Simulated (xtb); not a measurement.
# C2H3Cl2In (SMILES C=[CH][In]([Cl])[Cl]): levels of theory compared

Aim: a comparison of 3 runs (GFN-FF, GFN2-xTB, GFN1-xTB) of C2H3Cl2In. 

Program for the calculation: xtb 6.7.1.

2 further runs of the same task are left out: 2 set aside as unsound or not needed.

## 1. The structure to begin with

C2H3Cl2In: 8 atoms, total charge 0, spin state singlet. SMILES: `C=[CH][In]([Cl])[Cl]`. The shape comes from GFN2-xTB, which is rough for such elements, and wasn't checked as a minimum.

Bond lengths: C1–C2 1.315 Å, C2–In3 2.227 Å, In3–Cl4 2.314 Å, In3–Cl5 2.315 Å, C1–H6 1.084 Å, C1–H7 1.082 Å, C2–H8 1.082 Å. Angles: C1–C2–In3 119.9°, C2–In3–Cl4 120.8°, C2–In3–Cl5 125.7°, Cl4–In3–Cl5 113.4°, C1–C2–H8 123.8°, In3–C2–H8 116.3°, C2–C1–H6 121.8°, C2–C1–H7 122.1°, H6–C1–H7 116.1°.

## 2. Energy and gradient at GFN-FF (run 1)

Input file start.xyz:

```xyz
8
C2H3Cl2In
C     -0.21293000    -1.00865000     1.21194000
C      0.30715000     0.13564000     0.82664000
In     0.08109000     0.80457000    -1.28561000
Cl    -1.08220000    -0.48026000    -2.81837000
Cl     0.92770000     2.76491000    -2.18071000
H     -0.12127000    -1.36326000     2.23226000
H     -0.75533000    -1.65146000     0.53109000
H      0.85578000     0.79851000     1.48277000
```

Command:

```console
$ xtb start.xyz -c 0 --grad --gff > run.log
```

The log of the run:

```text
* xtb version 6.7.1
[...]
         ::                     SUMMARY                     ::
         :::::::::::::::::::::::::::::::::::::::::::::::::::::
         :: total energy              -1.008126571161 Eh    ::
         :: gradient norm              0.033768911344 Eh/a0 ::
         ::.................................................::
         :: bond energy               -1.047957421420 Eh    ::
         :: angle energy               0.000898573479 Eh    ::
         :: torsion energy             0.000111507236 Eh    ::
         :: repulsion energy           0.057491135176 Eh    ::
         :: electrostat energy        -0.014491782796 Eh    ::
         :: dispersion energy         -0.004089829130 Eh    ::
         :: HB energy                 -0.000025221939 Eh    ::
         :: XB energy                  0.000000000000 Eh    ::
         :: bonded atm energy         -0.000063531767 Eh    ::
         :: external energy            0.000000000000 Eh    ::
         :: add. restraining           0.000000000000 Eh    ::
         :: total charge               0.000000000000 e     ::
[...]
molecular dipole:
                 x           y           z       tot (Debye)
 q only:        0.067      -0.483       1.177       3.238
           -------------------------------------------------
          | TOTAL ENERGY               -1.008126571161 Eh   |
          | GRADIENT NORM               0.033768911344 Eh/α |
           -------------------------------------------------
########################################################################
[WARNING] Runtime exception occurred
-1- gfnff_setup: Could not read topology file.
########################################################################
[...]
```

Standard error:

```text
normal termination of xtb
```

Run time: 0.022 s. Hardware: 1 thread of AMD EPYC 9R45 (Zen 5), shared host.

## 3. Energy and forces at GFN2-xTB (run 2)

Input file coord:

```
$coord
     -0.402379383717     -1.906072255604      2.290234679479  c
      0.580429379179      0.256322451544      1.562123203661  c
      0.153237891446      1.520416948090     -2.429450803080  in
     -2.045061612070     -0.907559868613     -5.325947417862  cl
      1.753098925815      5.224922659239     -4.120944657233  cl
     -0.229167087133     -2.576188036657      4.218360038957  h
     -1.427366833714     -3.120807105774      1.003614647528  h
      1.617189822932      1.508965207775      2.802029205811  h
$end
```

Command:

```console
$ xtb coord --json --gfn2 --grad --chrg 0 | tee run.log
```

The log of the run:

```text
* xtb version 6.7.1
[...]
          :  # basis functions                  41          :
[...]
          :  # electrons                        28          :
[...]
          :  Hamiltonian                  GFN2-xTB          :
[...]
          :  net charge                          0          :
          :  unpaired electrons                  0          :
[...]
   *** convergence criteria satisfied after 13 iterations ***
[...]
         ::                     SUMMARY                     ::
         :::::::::::::::::::::::::::::::::::::::::::::::::::::
         :: total energy             -16.179123976363 Eh    ::
         :: gradient norm              0.000807449575 Eh/a0 ::
         :: HOMO-LUMO gap              3.245256436611 eV    ::
         ::.................................................::
         :: SCC energy               -16.294916159206 Eh    ::
         :: -> isotropic ES            0.018390665145 Eh    ::
         :: -> anisotropic ES         -0.001139487234 Eh    ::
         :: -> anisotropic XC          0.005492000166 Eh    ::
         :: -> dispersion             -0.005505503946 Eh    ::
         :: repulsion energy           0.115792182843 Eh    ::
         :: add. restraining           0.000000000000 Eh    ::
         :: total charge               0.000000000000 e     ::
         :::::::::::::::::::::::::::::::::::::::::::::::::::::
[...]
        14        2.0000           -0.4159329             -11.3181 (HOMO)
        15                         -0.2966719              -8.0729 (LUMO)
[...]
          | TOTAL ENERGY              -16.179123976363 Eh   |
          | GRADIENT NORM               0.000807449575 Eh/α |
          | HOMO-LUMO GAP               3.245256436611 eV   |
           -------------------------------------------------
[...]
```

Standard error:

```text
normal termination of xtb
```

It took 0.034 s on 1 thread of AMD EPYC 9R45 (Zen 5), shared host.

## 4. Energy and gradient at GFN1-xTB (run 3)

Input file geom.xyz:

```xyz
8

C     -0.21293000    -1.00865000     1.21194000
C      0.30715000     0.13564000     0.82664000
In     0.08109000     0.80457000    -1.28561000
Cl    -1.08220000    -0.48026000    -2.81837000
Cl     0.92770000     2.76491000    -2.18071000
H     -0.12127000    -1.36326000     2.23226000
H     -0.75533000    -1.65146000     0.53109000
H      0.85578000     0.79851000     1.48277000
```

Command:

```console
$ xtb geom.xyz --json --uhf 0 --gfn 1 --grad --parallel 1 > out.txt
```

The log of the run:

```text
* xtb version 6.7.1
[...]
          :  # basis functions                  44          :
[...]
          :  # electrons                        28          :
[...]
          :  Hamiltonian                  GFN1-xTB          :
[...]
          :  net charge                          0          :
          :  unpaired electrons                  0          :
[...]
   *** convergence criteria satisfied after 10 iterations ***
[...]
         ::                     SUMMARY                     ::
         :::::::::::::::::::::::::::::::::::::::::::::::::::::
         :: total energy             -15.903933617914 Eh    ::
         :: gradient norm              0.039271355787 Eh/a0 ::
         :: HOMO-LUMO gap              4.541570742223 eV    ::
         ::.................................................::
         :: SCC energy               -16.024603236972 Eh    ::
         :: -> electrostatic           0.007491044824 Eh    ::
         :: repulsion energy           0.123808290429 Eh    ::
         :: dispersion energy         -0.003138671370 Eh    ::
         :: halogen bond corr.         0.000000000000 Eh    ::
         :: add. restraining           0.000000000000 Eh    ::
         :: total charge              -0.000000000000 e     ::
         :::::::::::::::::::::::::::::::::::::::::::::::::::::
[...]
        14        2.0000           -0.4338217             -11.8049 (HOMO)
        15                         -0.2669220              -7.2633 (LUMO)
[...]
          | TOTAL ENERGY              -15.903933617914 Eh   |
          | GRADIENT NORM               0.039271355787 Eh/α |
          | HOMO-LUMO GAP               4.541570742223 eV   |
           -------------------------------------------------
[...]
```

Standard error:

```text
normal termination of xtb
```

Run time: 0.03 s. Hardware: 1 thread of AMD EPYC 9R45 (Zen 5), shared host.

## 5. All runs side by side

| run | level | energy (Eh) | dipole moment (D) | dispersion energy (kJ/mol) | largest force (eV/Å) | wall time |
| --- | --- | --- | --- | --- | --- | --- |
| 1 | GFN-FF | -1.008127 | 3.24 | -10.74 | 1.317 | 0.022 s |
| 2 | GFN2-xTB | -16.179124 | 4.18 | -14.45 | 0.031 | 0.034 s |
| 3 | GFN1-xTB | -15.903934 | 4.63 | -8.24 | 1.270 | 0.03 s |

## 6. What came out

```
                       quantity         value
            run 3: total energy  -15.90393 Eh
           run 3: dipole moment        4.63 D
             run 3: HOMO energy     -11.80 eV
             run 3: LUMO energy      -7.26 eV
           run 3: HOMO–LUMO gap       4.54 eV
       run 3: dispersion energy  -8.24 kJ/mol
run 3: largest force on an atom    1.270 eV/Å
```

What this shows: The dipole moment (its size) runs from 3.24 D (GFN-FF) to 4.63 D (GFN1-xTB). Force-field and semi-empirical energies have zeros of their own, so their totals don't compare. All runs together took 0.086 s, the longest 0.034 s.
